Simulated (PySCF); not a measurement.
# Si₃BH₉: core binding energies at several levels of theory, part 3 of 4

PySCF 2.14.0. Atoms count from 0. The steps go on from the part before.

## (7) Core-electron binding energies: HF, X2C

Job settings and geometry (Å):

```
{"job": {"kind": "xps", "xc": "HF"}, "charge": 0, "multiplicity": 1}
B     -2.223440     0.468128     0.220062
Si    -1.282884    -1.021326    -0.715919
Si     0.872044    -0.931806     0.252423
Si     1.859252     1.138090    -0.236767
H     -2.119290     1.605401    -0.175237
H     -2.821836     0.274759     1.251735
H     -1.848961    -2.386768    -0.480320
H     -1.087890    -0.812110    -2.186097
H      1.712874    -2.045586    -0.290867
H      0.767357    -1.094535     1.737494
H      3.249917     1.228076     0.305387
H      1.903279     1.337896    -1.718153
H      1.034249     2.230446     0.367656
```

Method: delta-SCF UKS HF, pcX-2 on the ionised atom, pcseg-1 elsewhere, spin-free X2C.

Log:

```text
ground state, core basis on atom 0 (B), 144 functions
  cycle   1  E = -898.21106723  |g| = 3.25e-01
  cycle   2  E = -898.26946389  |g| = 9.56e-02
  cycle   3  E = -898.27526200  |g| = 2.81e-02
  cycle   4  E = -898.27583536  |g| = 5.42e-03
  cycle   5  E = -898.27586762  |g| = 1.67e-03
  cycle   6  E = -898.27587158  |g| = 4.08e-04
  E(ground) = -898.27587158 Eh
hole in B 1s of atom 0
  cycle   1  E = -890.65144771  |g| = 1.13e+00
  cycle   2  E = -890.58659265  |g| = 8.73e-01
  cycle   3  E = -891.01349931  |g| = 2.61e-01
  cycle   4  E = -891.06012022  |g| = 4.56e-02
  cycle   5  E = -891.06423919  |g| = 2.14e-02
  cycle   6  E = -891.06561105  |g| = 1.01e-02
  cycle   7  E = -891.06607179  |g| = 5.34e-03
  cycle   8  E = -891.06620362  |g| = 4.18e-03
  cycle   9  E = -891.06630156  |g| = 3.92e-03
  cycle  10  E = -891.06639436  |g| = 3.77e-03
[... 30 cycles left out ...]
  cycle  41  E = -891.06639812  |g| = 7.84e-03
  cycle  42  E = -891.06705008  |g| = 8.45e-03
  cycle  43  E = -891.06701508  |g| = 8.42e-03
  cycle  44  E = -891.06631332  |g| = 6.84e-03
  cycle  45  E = -891.06593898  |g| = 1.35e-02
  cycle  46  E = -891.06641995  |g| = 9.51e-03
  cycle  47  E = -891.06705523  |g| = 7.28e-03
  cycle  48  E = -891.06247918  |g| = 4.55e-02
  cycle  49  E = -891.06483672  |g| = 2.22e-02
  cycle  50  E = -891.06419422  |g| = 3.01e-02
hole again with damping 0.5
  cycle   1  E = -890.65144771  |g| = 1.13e+00
  cycle   2  E = -890.58659265  |g| = 8.73e-01
  cycle   3  E = -891.03796801  |g| = 1.81e-01
  cycle   4  E = -891.05881631  |g| = 6.29e-02
  cycle   5  E = -891.06200663  |g| = 3.84e-02
  cycle   6  E = -891.06461033  |g| = 1.89e-02
  cycle   7  E = -891.06572430  |g| = 9.22e-03
  cycle   8  E = -891.06605183  |g| = 5.16e-03
  cycle   9  E = -891.06617606  |g| = 3.99e-03
  cycle  10  E = -891.06628626  |g| = 3.76e-03
[... 60 cycles left out ...]
  cycle  71  E = -891.06683219  |g| = 5.41e-03
  cycle  72  E = -891.06642307  |g| = 5.70e-03
  cycle  73  E = -891.06607148  |g| = 8.08e-03
  cycle  74  E = -891.06635568  |g| = 9.17e-03
  cycle  75  E = -891.06701012  |g| = 1.04e-02
  cycle  76  E = -891.06655047  |g| = 1.17e-02
  cycle  77  E = -891.06683405  |g| = 1.20e-02
  cycle  78  E = -891.06616542  |g| = 1.53e-02
  cycle  79  E = -891.06637413  |g| = 1.15e-02
  cycle  80  E = -891.06649309  |g| = 1.21e-02
hole again, all orbitals by overlap
  cycle   1  E = -890.65144771  |g| = 1.13e+00
  cycle   2  E = -890.58659265  |g| = 8.73e-01
  cycle   3  E = -891.03796801  |g| = 1.81e-01
  cycle   4  E = -891.05881631  |g| = 6.29e-02
  cycle   5  E = -891.06200663  |g| = 3.84e-02
  cycle   6  E = -891.06461033  |g| = 1.89e-02
  cycle   7  E = -891.06572430  |g| = 9.22e-03
  cycle   8  E = -891.06605183  |g| = 5.16e-03
  cycle   9  E = -891.06617606  |g| = 3.99e-03
  cycle  10  E = -891.06628626  |g| = 3.76e-03
[... 60 cycles left out ...]
  cycle  71  E = -891.06683219  |g| = 5.41e-03
  cycle  72  E = -891.06642307  |g| = 5.70e-03
  cycle  73  E = -891.06607148  |g| = 8.08e-03
  cycle  74  E = -891.06635568  |g| = 9.17e-03
  cycle  75  E = -891.06701012  |g| = 1.04e-02
  cycle  76  E = -891.06655047  |g| = 1.17e-02
  cycle  77  E = -891.06683405  |g| = 1.20e-02
  cycle  78  E = -891.06616542  |g| = 1.53e-02
  cycle  79  E = -891.06637413  |g| = 1.15e-02
  cycle  80  E = -891.06649309  |g| = 1.21e-02
  E(ion) = -891.06649309 Eh   <S^2> = 0.8603   hole on atom = 1.000   binding energy = 196.177 eV
ground state, core basis on atom 1 (Si), 155 functions
  cycle   1  E = -898.34890827  |g| = 7.12e-02
  cycle   2  E = -898.34904160  |g| = 5.16e-03
  cycle   3  E = -898.34904691  |g| = 9.81e-04
  cycle   4  E = -898.34904749  |g| = 3.64e-04
  E(ground) = -898.34904749 Eh
hole in Si 1s of atom 1
  cycle   1  E = -829.42207667  |g| = 4.32e+00
  cycle   2  E = -830.37959165  |g| = 1.02e+00
  cycle   3  E = -830.48943460  |g| = 8.46e-02
  cycle   4  E = -830.49161192  |g| = 1.41e-02
  cycle   5  E = -830.49175146  |g| = 4.34e-03
  cycle   6  E = -830.49178675  |g| = 2.16e-03
  cycle   7  E = -830.49180071  |g| = 1.07e-03
  cycle   8  E = -830.49180502  |g| = 4.17e-04
  E(ion) = -830.49180502 Eh   <S^2> = 0.7551   hole on atom = 1.000   binding energy = 1846.490 eV
hole in Si 2p of atom 1
  cycle   1  E = -894.13074470  |g| = 1.21e+00
  cycle   2  E = -894.43147389  |g| = 4.10e-01
  cycle   3  E = -894.46582687  |g| = 2.71e-02
  cycle   4  E = -894.46646612  |g| = 1.00e-02
  cycle   5  E = -894.46662560  |g| = 5.27e-03
  cycle   6  E = -894.46670249  |g| = 2.52e-03
  cycle   7  E = -894.46672603  |g| = 9.80e-04
  cycle   8  E = -894.46672941  |g| = 3.63e-04
  E(ion) = -894.46672941 Eh   <S^2> = 0.7650   hole on atom = 1.002   binding energy = 105.643 eV
  2p3/2 = 105.433 eV   2p1/2 = 106.027 eV
ground state, core basis on atom 2 (Si), 155 functions
  cycle   1  E = -898.34887254  |g| = 7.15e-02
  cycle   2  E = -898.34901453  |g| = 5.31e-03
  cycle   3  E = -898.34902103  |g| = 1.04e-03
  cycle   4  E = -898.34902178  |g| = 3.96e-04
  E(ground) = -898.34902178 Eh
hole in Si 1s of atom 2
  cycle   1  E = -829.41256008  |g| = 4.32e+00
  cycle   2  E = -830.36855940  |g| = 1.04e+00
  cycle   3  E = -830.48778296  |g| = 9.10e-02
  cycle   4  E = -830.49055836  |g| = 1.62e-02
  cycle   5  E = -830.49073646  |g| = 4.57e-03
  cycle   6  E = -830.49077822  |g| = 2.26e-03
  cycle   7  E = -830.49079379  |g| = 1.13e-03
  cycle   8  E = -830.49079858  |g| = 4.57e-04
  E(ion) = -830.49079858 Eh   <S^2> = 0.7553   hole on atom = 1.000   binding energy = 1846.516 eV
hole in Si 2p of atom 2
  cycle   1  E = -894.12278029  |g| = 1.21e+00
  cycle   2  E = -894.42536018  |g| = 4.24e-01
  cycle   3  E = -894.46533271  |g| = 2.76e-02
  cycle   4  E = -894.46603769  |g| = 1.04e-02
  cycle   5  E = -894.46620442  |g| = 5.24e-03
  cycle   6  E = -894.46628167  |g| = 2.41e-03
  cycle   7  E = -894.46630286  |g| = 9.29e-04
  cycle   8  E = -894.46630589  |g| = 3.72e-04
  E(ion) = -894.46630589 Eh   <S^2> = 0.7647   hole on atom = 1.002   binding energy = 105.654 eV
  2p3/2 = 105.454 eV   2p1/2 = 106.048 eV
ground state, core basis on atom 3 (Si), 155 functions
  cycle   1  E = -898.34895260  |g| = 7.15e-02
  cycle   2  E = -898.34909895  |g| = 5.66e-03
  cycle   3  E = -898.34910617  |g| = 1.19e-03
  cycle   4  E = -898.34910695  |g| = 4.23e-04
  E(ground) = -898.34910695 Eh
hole in Si 1s of atom 3
  cycle   1  E = -829.40899883  |g| = 4.32e+00
  cycle   2  E = -830.36925805  |g| = 1.01e+00
  cycle   3  E = -830.47076673  |g| = 7.80e-02
  cycle   4  E = -830.47243341  |g| = 1.24e-02
  cycle   5  E = -830.47255393  |g| = 4.28e-03
  cycle   6  E = -830.47258915  |g| = 2.20e-03
  cycle   7  E = -830.47260368  |g| = 1.05e-03
  cycle   8  E = -830.47260770  |g| = 3.81e-04
  E(ion) = -830.47260770 Eh   <S^2> = 0.7552   hole on atom = 1.000   binding energy = 1847.014 eV
hole in Si 2p of atom 3
  cycle   1  E = -894.11987053  |g| = 1.20e+00
  cycle   2  E = -894.42019207  |g| = 3.99e-01
  cycle   3  E = -894.44954751  |g| = 2.66e-02
  cycle   4  E = -894.45014634  |g| = 9.71e-03
  cycle   5  E = -894.45029304  |g| = 4.97e-03
  cycle   6  E = -894.45035670  |g| = 2.25e-03
  cycle   7  E = -894.45037344  |g| = 8.73e-04
  cycle   8  E = -894.45037581  |g| = 3.14e-04
  E(ion) = -894.45037581 Eh   <S^2> = 0.7629   hole on atom = 1.002   binding energy = 106.090 eV
  2p3/2 = 105.890 eV   2p1/2 = 106.484 eV
```

It took 76 s on 1 thread of Arm Neoverse V1, shared host; peak memory 0.53 GiB.

Diagnosis: The run did not converge. Numbers from the part that failed are no properties of the molecule.

## (8) Core holes by ΔSCF: SCAN, X2C

The job, as its differences from that of step 7:

```diff
@@ -1,2 +1,2 @@
-{"job": {"kind": "xps", "xc": "HF"}, "charge": 0, "multiplicity": 1}
+{"job": {"kind": "xps", "basis": "pcX-1"}, "charge": 0, "multiplicity": 1}
 B     -2.223440     0.468128     0.220062
```

Level: delta-SCF UKS SCAN, pcX-1 on the ionised atom, pcseg-1 elsewhere, spin-free X2C.

Log:

```text
ground state, core basis on atom 0 (B), 123 functions
  cycle   1  E = -900.26979733  |g| = 1.54e-01
  cycle   2  E = -900.27435837  |g| = 1.12e-01
  cycle   3  E = -900.27860324  |g| = 4.37e-02
  cycle   4  E = -900.27944521  |g| = 8.41e-03
  cycle   5  E = -900.27947975  |g| = 1.78e-03
  cycle   6  E = -900.27948565  |g| = 4.01e-04
  E(ground) = -900.37518063 Eh
hole in B 1s of atom 0
  cycle   1  E = -892.65169216  |g| = 1.14e+00
  cycle   2  E = -890.79054339  |g| = 1.86e+00
  cycle   3  E = -892.87732603  |g| = 4.55e-01
  cycle   4  E = -892.64669228  |g| = 6.48e-01
  cycle   5  E = -893.07139978  |g| = 1.12e-01
  cycle   6  E = -893.07116274  |g| = 1.52e-01
  cycle   7  E = -893.07723052  |g| = 1.27e-01
  cycle   8  E = -893.08467296  |g| = 9.54e-02
  cycle   9  E = -893.09057823  |g| = 5.29e-02
  cycle  10  E = -893.09314900  |g| = 7.42e-03
  cycle  11  E = -893.09319620  |g| = 4.33e-03
  cycle  12  E = -893.09320897  |g| = 2.41e-03
  cycle  13  E = -893.09321478  |g| = 5.30e-04
  cycle  14  E = -893.09321518  |g| = 4.11e-04
  E(ion) = -893.18784532 Eh   <S^2> = 1.2913   hole on atom = 1.000   binding energy = 195.577 eV
ground state, core basis on atom 1 (Si), 135 functions
  cycle   1  E = -900.37773351  |g| = 1.79e-01
  cycle   2  E = -900.37781897  |g| = 2.39e-02
  cycle   3  E = -900.37783803  |g| = 9.26e-03
  cycle   4  E = -900.37784172  |g| = 2.36e-03
  cycle   5  E = -900.37784424  |g| = 2.37e-04
  E(ground) = -900.42984702 Eh
hole in Si 1s of atom 1
  cycle   1  E = -831.46379025  |g| = 4.35e+00
  cycle   2  E = -831.61948922  |g| = 2.07e+00
  cycle   3  E = -832.19859285  |g| = 6.83e-01
  cycle   4  E = -832.49443338  |g| = 2.32e-01
  cycle   5  E = -832.53707797  |g| = 3.35e-02
  cycle   6  E = -832.53772151  |g| = 1.48e-02
  cycle   7  E = -832.53789744  |g| = 3.96e-03
  cycle   8  E = -832.53790886  |g| = 1.75e-03
  cycle   9  E = -832.53791037  |g| = 2.23e-04
  E(ion) = -832.59763053 Eh   <S^2> = 0.7524   hole on atom = 1.000   binding energy = 1845.809 eV
hole in Si 2p of atom 1
  cycle   1  E = -896.11911267  |g| = 1.23e+00
  cycle   2  E = -895.97929775  |g| = 1.07e+00
  cycle   3  E = -896.41887005  |g| = 2.07e-01
  cycle   4  E = -896.45198286  |g| = 6.61e-02
  cycle   5  E = -896.45550780  |g| = 1.12e-02
  cycle   6  E = -896.45560665  |g| = 3.22e-03
  cycle   7  E = -896.45561442  |g| = 1.29e-03
  cycle   8  E = -896.45561534  |g| = 3.20e-04
  E(ion) = -896.51875068 Eh   <S^2> = 0.7521   hole on atom = 1.002   binding energy = 106.426 eV
  2p3/2 = 106.241 eV   2p1/2 = 106.861 eV
ground state, core basis on atom 2 (Si), 135 functions
  cycle   1  E = -900.37746040  |g| = 1.81e-01
  cycle   2  E = -900.37752161  |g| = 3.33e-02
  cycle   3  E = -900.37756242  |g| = 2.50e-02
  cycle   4  E = -900.37782911  |g| = 5.61e-03
  cycle   5  E = -900.37783982  |g| = 1.03e-03
  cycle   6  E = -900.37784076  |g| = 1.32e-04
  E(ground) = -900.42970354 Eh
hole in Si 1s of atom 2
  cycle   1  E = -831.45120404  |g| = 4.35e+00
  cycle   2  E = -831.50850562  |g| = 2.12e+00
  cycle   3  E = -831.99969878  |g| = 8.15e-01
  cycle   4  E = -832.45533588  |g| = 3.06e-01
  cycle   5  E = -832.53212638  |g| = 5.18e-02
  cycle   6  E = -832.53351849  |g| = 2.59e-02
  cycle   7  E = -832.53404789  |g| = 5.30e-03
  cycle   8  E = -832.53407064  |g| = 1.70e-03
  cycle   9  E = -832.53407218  |g| = 2.25e-04
  E(ion) = -832.59377151 Eh   <S^2> = 0.7524   hole on atom = 1.000   binding energy = 1845.910 eV
hole in Si 2p of atom 2
  cycle   1  E = -896.10625614  |g| = 1.23e+00
  cycle   2  E = -895.89273097  |g| = 1.14e+00
  cycle   3  E = -896.40195349  |g| = 2.39e-01
  cycle   4  E = -896.44688061  |g| = 8.10e-02
  cycle   5  E = -896.45216055  |g| = 1.31e-02
  cycle   6  E = -896.45228368  |g| = 4.53e-03
  cycle   7  E = -896.45230048  |g| = 1.26e-03
  cycle   8  E = -896.45230257  |g| = 2.73e-04
  E(ion) = -896.51514803 Eh   <S^2> = 0.7528   hole on atom = 1.002   binding energy = 106.520 eV
  2p3/2 = 106.308 eV   2p1/2 = 106.927 eV
ground state, core basis on atom 3 (Si), 135 functions
  cycle   1  E = -900.37783567  |g| = 1.82e-01
  cycle   2  E = -900.37774773  |g| = 4.04e-02
  cycle   3  E = -900.37764051  |g| = 3.70e-02
  cycle   4  E = -900.37826064  |g| = 6.56e-03
  cycle   5  E = -900.37827242  |g| = 1.26e-03
  cycle   6  E = -900.37827418  |g| = 9.59e-05
  E(ground) = -900.42994363 Eh
hole in Si 1s of atom 3
  cycle   1  E = -831.45257611  |g| = 4.35e+00
  cycle   2  E = -831.59658483  |g| = 2.07e+00
  cycle   3  E = -832.19554823  |g| = 6.64e-01
  cycle   4  E = -832.47974447  |g| = 2.25e-01
  cycle   5  E = -832.52011613  |g| = 4.03e-02
  cycle   6  E = -832.52114188  |g| = 1.78e-02
  cycle   7  E = -832.52140624  |g| = 4.14e-03
  cycle   8  E = -832.52141662  |g| = 2.04e-03
  cycle   9  E = -832.52141932  |g| = 2.37e-04
  E(ion) = -832.58124106 Eh   <S^2> = 0.7523   hole on atom = 1.000   binding energy = 1846.257 eV
hole in Si 2p of atom 3
  cycle   1  E = -896.10803571  |g| = 1.23e+00
  cycle   2  E = -895.98747085  |g| = 1.05e+00
  cycle   3  E = -896.40453422  |g| = 1.99e-01
  cycle   4  E = -896.43583883  |g| = 6.72e-02
  cycle   5  E = -896.43958976  |g| = 1.45e-02
  cycle   6  E = -896.43975896  |g| = 3.43e-03
  cycle   7  E = -896.43976875  |g| = 1.49e-03
  cycle   8  E = -896.43977070  |g| = 2.43e-04
  E(ion) = -896.50251762 Eh   <S^2> = 0.7519   hole on atom = 1.002   binding energy = 106.871 eV
  2p3/2 = 106.661 eV   2p1/2 = 107.281 eV
```

Run time: 32 s. Hardware: 1 thread of Arm Neoverse V1, shared host; peak memory 0.53 GiB.

Binding energies by hole, beside the orbital energy of the ground state; the difference holds orbital relaxation and, for a density functional, its self-interaction error:

| hole | stands for | environment | ΔSCF (eV; 2p as the shell's mean) | −ε (eV) | ⟨S²⟩ |
| --- | --- | --- | --- | --- | --- |
| B1s on B0 | B0 | boron bonded to Si, 2 H | 195.58 (doubtful) | 180.6 | 1.291 |
| Si1s on Si1 | Si1 | silicon bonded to B, Si, 2 H | 1845.81 | 1793.1 | 0.752 |
| Si2p on Si1 | Si1 | silicon bonded to B, Si, 2 H | 106.45 | 96.0 | 0.752 |
| Si1s on Si2 | Si2 | silicon bonded to 2 Si, 2 H | 1845.91 | 1793.4 | 0.752 |
| Si2p on Si2 | Si2 | silicon bonded to 2 Si, 2 H | 106.51 | 96.3 | 0.753 |
| Si1s on Si3 | Si3 | silicon bonded to Si, 3 H | 1846.26 | 1793.4 | 0.752 |
| Si2p on Si3 | Si3 | silicon bonded to Si, 3 H | 106.87 | 96.3 | 0.752 |

Doubtful: the ion did not converge, its hole moved, or its ⟨S²⟩ is well above 0.75.

With the spin-orbit splitting: Si1 2p3/2 106.24, 2p1/2 106.86 eV; Si2 2p3/2 106.31, 2p1/2 106.93 eV; Si3 2p3/2 106.66, 2p1/2 107.28 eV. The table gives each 2p level as the mean over the whole 2p shell (two parts 2p3/2, one part 2p1/2), which differs a little from the single hole in the log.

[end of part 3 of 4]
